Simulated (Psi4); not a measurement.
# M06-L/def2-QZVPP (density fitting, core potential, sweep point 6) run of ITl (thallium iodide)

What is the vertical ionisation energy of ITl (thallium iodide) at M06-L/def2-QZVPP (density fitting, core potential, sweep point 6)? 

The results are computed with Psi4 1.11.

## Step 1: The system as given

ITl has 2 atoms, charge 0, and is taken as a singlet. As SMILES, `[I][Tl]`. The coordinates come from a PBE0-D4/def2-TZVP relaxation.

Bond lengths: I1–Tl2 2.841 Å.

## Step 2: A single-point energy at M06-L/def2-QZVPP (density fitting, core potential, sweep point 6)

run.py

```python
import psi4

psi4.set_memory(1600000000)
psi4.set_num_threads(1)
psi4.core.set_output_file('psi4.out', False)

geom = psi4.geometry("""
I      0.000000     0.000000    -0.008400
Tl     0.000000     0.000000     2.832460
symmetry c1
""")

psi4.set_options({
    'puream': True,
    'scf_type': 'df',
    'dft_radial_points': 99,
    'dft_spherical_points': 590,
})

result, w = psi4.energy('m06-l/def2-QZVPP', return_wfn=True)
print('E =', round(result, 9))
for k, v in sorted(psi4.core.scalar_variables().items()):
    print(f'{k:45s} {v:18.10f}')
```

Started as:

```
python run.py
```

psi4.out, shortened:

```text
[...]
    !!!  WARNING: ECP capability is in beta. Please check occupations closely.  !!!
[...]
  Running in c1 symmetry.
[...]
  Nuclear repulsion =   97.793638405887648
[...]
  Multiplicity = 1
[...]
  Nalpha       = 23
  Nbeta        = 23
[...]
    Number of basis functions: 164
[...]
   @DF-RKS iter   1:  -469.62266696801640   -2.01047e+00   8.94456e-03 DIIS/ADIIS
[...]
   @DF-RKS iter  11:  -470.59212897548355   -2.50122e-07   7.83772e-07 DIIS
[...]
    Orbital Energies [Eh]
    ---------------------
    Doubly Occupied:
       1A     -6.709871     2A     -4.928161     3A     -4.741364
       4A     -4.738678     5A     -4.738678     6A     -2.927921
       7A     -2.927921     8A     -2.921816     9A     -1.815947
      10A     -1.815218    11A     -1.815218    12A     -1.813128
      13A     -1.813127    14A     -0.623407    15A     -0.611806
      16A     -0.611806    17A     -0.606858    18A     -0.606858
      19A     -0.583315    20A     -0.370240    21A     -0.216018
      22A     -0.213619    23A     -0.213619
[...]
  @DF-RKS Final Energy:  -470.59212897548355
   => Energetics <=
    Nuclear Repulsion Energy =             97.7936384058876484
    One-Electron Energy =               -1015.8689148664184358
    Two-Electron Energy =                 485.0067037700583228
    DFT Exchange-Correlation Energy =     -37.5235562850111535
    Empirical Dispersion Energy =           0.0000000000000000
    VV10 Nonlocal Energy =                  0.0000000000000000
    Total Energy =                       -470.5921289754835470
[...]
 Multipole Moments:
 ------------------------------------------------------------------------------------
     Multipole            Electronic (a.u.)      Nuclear  (a.u.)        Total (a.u.)
 ------------------------------------------------------------------------------------
 L = 1.  Multiply by 2.5417464519 to convert [e a0] to [Debye]
 Dipole X            :          0.0001378            0.0000000            0.0001378
 Dipole Y            :          0.0000267            0.0000000            0.0000267
 Dipole Z            :         41.4235571          -39.7825265            1.6410306
 Magnitude           :                                                    1.6410306
[...]
```

Standard output:

```text
E = -470.592128975
CURRENT ENERGY                                   -470.5921289755
CURRENT REFERENCE ENERGY                         -470.5921289755
DD SOLVATION ENERGY                                 0.0000000000
DFT FUNCTIONAL TOTAL ENERGY                      -470.5921289755
DFT TOTAL ENERGY                                 -470.5921289755
DFT VV10 ENERGY                                     0.0000000000
DFT XC ENERGY                                     -37.5235562850
GRID ELECTRONS ALPHA                               22.9999995499
GRID ELECTRONS BETA                                22.9999995499
GRID ELECTRONS TOTAL                               45.9999990999
NUCLEAR REPULSION ENERGY                           97.7936384059
ONE-ELECTRON ENERGY                             -1015.8689148664
PCM POLARIZATION ENERGY                             0.0000000000
PE ENERGY                                           0.0000000000
SCF ITERATION ENERGY                             -470.5921289755
SCF ITERATIONS                                     11.0000000000
SCF TOTAL ENERGY                                 -470.5921289755
TWO-ELECTRON ENERGY                               485.0067037701
XC GRID RADIAL POINTS                              99.0000000000
XC GRID SPHERICAL POINTS                          590.0000000000
XC GRID TOTAL POINTS                           109394.0000000000
```

Run time: 14 s. Hardware: 1 thread of Intel Xeon 6975P-C (Granite Rapids), shared host; peak memory 1.3 GiB.

## Step 3: The doublet cation at the same level

job.py

```python
import psi4

psi4.set_memory('1600 MB')
psi4.set_num_threads(1)
psi4.set_output_file('psi4.out', False)

m = psi4.geometry("""
1 2
I      0.000000     0.000000    -0.008400
Tl     0.000000     0.000000     2.832460
symmetry c1
""")

options = {'basis': 'def2-QZVPP', 'reference': 'uks', 'puream': True, 'scf_type': 'df', 'dft_radial_points': 99, 'dft_spherical_points': 590, 'maxiter': 100}
psi4.set_options(options)

energy_value = psi4.energy("m06-l")
print(f'total energy {energy_value:.8f} hartree = {energy_value * 27.211386:.5f} eV')
```

Started as:

```
python job.py
```

psi4.out, shortened:

```text
[...]
    !!!  WARNING: ECP capability is in beta. Please check occupations closely.  !!!
[...]
  Running in c1 symmetry.
[...]
  Nuclear repulsion =   97.793638405887648
[...]
  Multiplicity = 2
[...]
  Nalpha       = 23
  Nbeta        = 22
[...]
    Number of basis functions: 164
[...]
   @DF-UKS iter   1:  -469.33859580506305   -1.72640e+00   8.42091e-03 DIIS/ADIIS
[...]
   @DF-UKS iter  18:  -470.27509560617040   -5.15443e-07   5.75734e-07 DIIS
[...]
   @S^2 Observed:                7.546074339E-01
[...]
    Orbital Energies [Eh]
    ---------------------
    Alpha Occupied:
       1A     -6.963551     2A     -5.161155     3A     -5.005254
       4A     -4.987223     5A     -4.987221     6A     -3.158738
       7A     -3.158738     8A     -3.158634     9A     -2.078384
      10A     -2.073385    11A     -2.073383    12A     -2.058499
      13A     -2.058499    14A     -0.871030    15A     -0.840819
      16A     -0.840818    17A     -0.839259    18A     -0.839258
      19A     -0.825721    20A     -0.597516    21A     -0.465605
      22A     -0.439724    23A     -0.439719
    Alpha Virtual:
      24A     -0.270769    25A     -0.270769    26A     -0.217007
[...]
  @DF-UKS Final Energy:  -470.27509560617040
   => Energetics <=
    Nuclear Repulsion Energy =             97.7936384058876484
    One-Electron Energy =               -1004.8452728549239055
    Two-Electron Energy =                 474.0659135398512376
    DFT Exchange-Correlation Energy =     -37.2893746969854334
    Empirical Dispersion Energy =           0.0000000000000000
    VV10 Nonlocal Energy =                  0.0000000000000000
    Total Energy =                       -470.2750956061703960
[...]
 Multipole Moments:
 ------------------------------------------------------------------------------------
     Multipole            Electronic (a.u.)      Nuclear  (a.u.)        Total (a.u.)
 ------------------------------------------------------------------------------------
 L = 1.  Multiply by 2.5417464519 to convert [e a0] to [Debye]
 Dipole X            :          0.0000623            0.0000000            0.0000623
 Dipole Y            :          0.0000166            0.0000000            0.0000166
 Dipole Z            :         40.6544418          -39.7825265            0.8719152
 Magnitude           :                                                    0.8719152
[...]
```

On the terminal:

```text
total energy -470.27509561 hartree = -12796.83715 eV
```

It took 28 s on 1 thread of Intel Xeon 6975P-C (Granite Rapids), shared host; peak memory 1.3 GiB.

## Step 4: Outcome

Level: M06-L/def2-QZVPP (density fitting, core potential, sweep point 6).

```
                                          quantity          value
                         singlet ITl: total energy  -470.59213 Eh
                        singlet ITl: dipole moment         4.17 D
                          singlet ITl: HOMO energy       -5.81 eV
                          singlet ITl: LUMO energy       -2.18 eV
                        singlet ITl: HOMO–LUMO gap        3.63 eV
                      doublet cation: total energy  -470.27510 Eh
doublet cation: HOMO energy (highest over α and β)      -11.74 eV
 doublet cation: LUMO energy (lowest over α and β)      -11.43 eV
                              doublet cation: ⟨S²⟩          0.755
vertical ionisation energy (to the doublet cation)       8.627 eV
```

What this shows: The vertical ionisation energy comes to 8.63 eV (832 kJ/mol). −ε(HOMO) before ionisation, 5.81 eV, is 2.81 eV below this ionisation energy.
